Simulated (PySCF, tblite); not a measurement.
**C4H11Al2Cl2F: geometry, infrared bands and NMR shifts**

What infrared bands and NMR shifts should C4H11Al2Cl2F (`C[CH2][Al-]1([F])[Cl+][Al-]([CH3])([CH3])[Cl+]1`) show?

Programs: tblite 0.8.0 and PySCF 2.14.0, with density-fitted response routines of our own. Each step states its level of theory. These are calculated values for one molecule in the gas phase, unless marked as measured. Atoms are numbered from 0 throughout.

## Step 1: The molecule as given

20 atoms, charge 0, multiplicity 1; geometry from: force field or distance geometry start.

Bonds of the start (Å): C0–C1 1.51, C1–Al2 1.96, Al2–F3 1.78, Al2–Cl4 2.20, Cl4–Al5 2.18, Al5–C6 1.98, Al5–C7 1.98, Al5–Cl8 2.21, Cl8–Al2 2.21, C0–H9 1.10, C0–H10 1.11, C0–H11 1.10, C1–H12 1.11, C1–H13 1.12, C6–H14 1.12, C6–H15 1.12, C6–H16 1.12, C7–H17 1.12, C7–H18 1.11, C7–H19 1.10.

## Step 2: Relaxing the molecule with GFN2-xTB

The job: settings as JSON, then the geometry in Å.

```
{"job": {"kind": "relax", "xc": "GFN2-xTB", "basis": "xTB"}, "charge": 0, "multiplicity": 1}
C      3.887800     0.208200    -0.644200
C      2.669500     0.370900     0.226400
Al     1.177800    -0.823100    -0.221600
F      1.628800    -2.462100    -0.750100
Cl    -0.351300    -0.009800    -1.578300
Al    -1.902200    -0.061200    -0.041300
C     -2.623600     1.765100     0.241400
C     -3.248300    -1.502500    -0.205400
Cl    -0.345600    -0.720300     1.382500
H      4.020100    -0.817300    -1.027400
H      3.827900     0.943100    -1.479400
H      4.772000     0.451900    -0.044600
H      2.305400     1.417000     0.156300
H      2.935700     0.211700     1.297900
H     -3.037600     2.200700    -0.698400
H     -3.472700     1.748300     0.970100
H     -1.809100     2.460200     0.578200
H     -2.720600    -2.483300    -0.132000
H     -3.898100    -1.427400     0.697500
H     -3.821000    -1.459500    -1.140200
```

Run with:

```bash
$ OMP_NUM_THREADS=1 python probes_run.py task.json out
```

One launch serves the whole session: the jobs run in the order shown.

**Question.** This job is followed by: GFN2-xTB harmonic vibrations, gas phase; GIAO PBE0/pcSseg-1 NMR shielding, non-relativistic, gas phase. What will the session give for the following? strongest single infrared mode (GFN2-xTB); zero-point energy (GFN2-xTB); ¹³C shifts against TMS (PBE0/pcSseg-1); ¹H shifts against TMS (PBE0/pcSseg-1, means over atoms taken as alike); ²⁷Al shifts against AlH4- (PBE0/pcSseg-1); ¹⁹F shifts against CFCl3 (PBE0/pcSseg-1); ³⁵Cl shifts against HCl (PBE0/pcSseg-1, means over atoms taken as alike); surface potential, least and greatest.

**Answer**, as computed:

| quantity | value |
| --- | --- |
| strongest single infrared mode (GFN2-xTB) | 615 cm⁻¹, 328 km/mol |
| zero-point energy (GFN2-xTB) | 86.7 kcal/mol |
| ¹³C shifts against TMS (PBE0/pcSseg-1) | 9.9, 7.1, -4.2, -5.0 ppm |
| ¹H shifts against TMS (PBE0/pcSseg-1, means over atoms taken as alike) | 1.17, 0.54, 0.05, -0.05 ppm |
| ²⁷Al shifts against AlH4- (PBE0/pcSseg-1) | 96.1, 30.7 ppm |
| ¹⁹F shifts against CFCl3 (PBE0/pcSseg-1) | -172.6 ppm |
| ³⁵Cl shifts against HCl (PBE0/pcSseg-1, means over atoms taken as alike) | 66 ppm |
| surface potential, least and greatest | -1.48 V and 1.82 V |

What this shows: The optimisation took 139 steps and gained 0.576 eV; among the close pairs (by a distance rule), Al2–F3 changed most, from 1.780 to 1.655 Å. No mode is imaginary among the 54: a minimum at this level. The strongest single mode, at 615 cm⁻¹, is spread over many atoms; the largest shares are those of H14, H19. GFN2-xTB is a fitted tight-binding method: band positions and strengths are rough. Its intensities can rank the bands wrongly. At PBE0/pcSseg-1: The largest span, 240 ppm, is at Al5, where the paramagnetic term is -406 ppm.

Wall-clock, with 20 atoms in the input: PBE0/pcSseg-1 NMR shielding in PySCF, 1.8 min, on one thread of Arm Neoverse N1. The hosts were shared with other jobs.
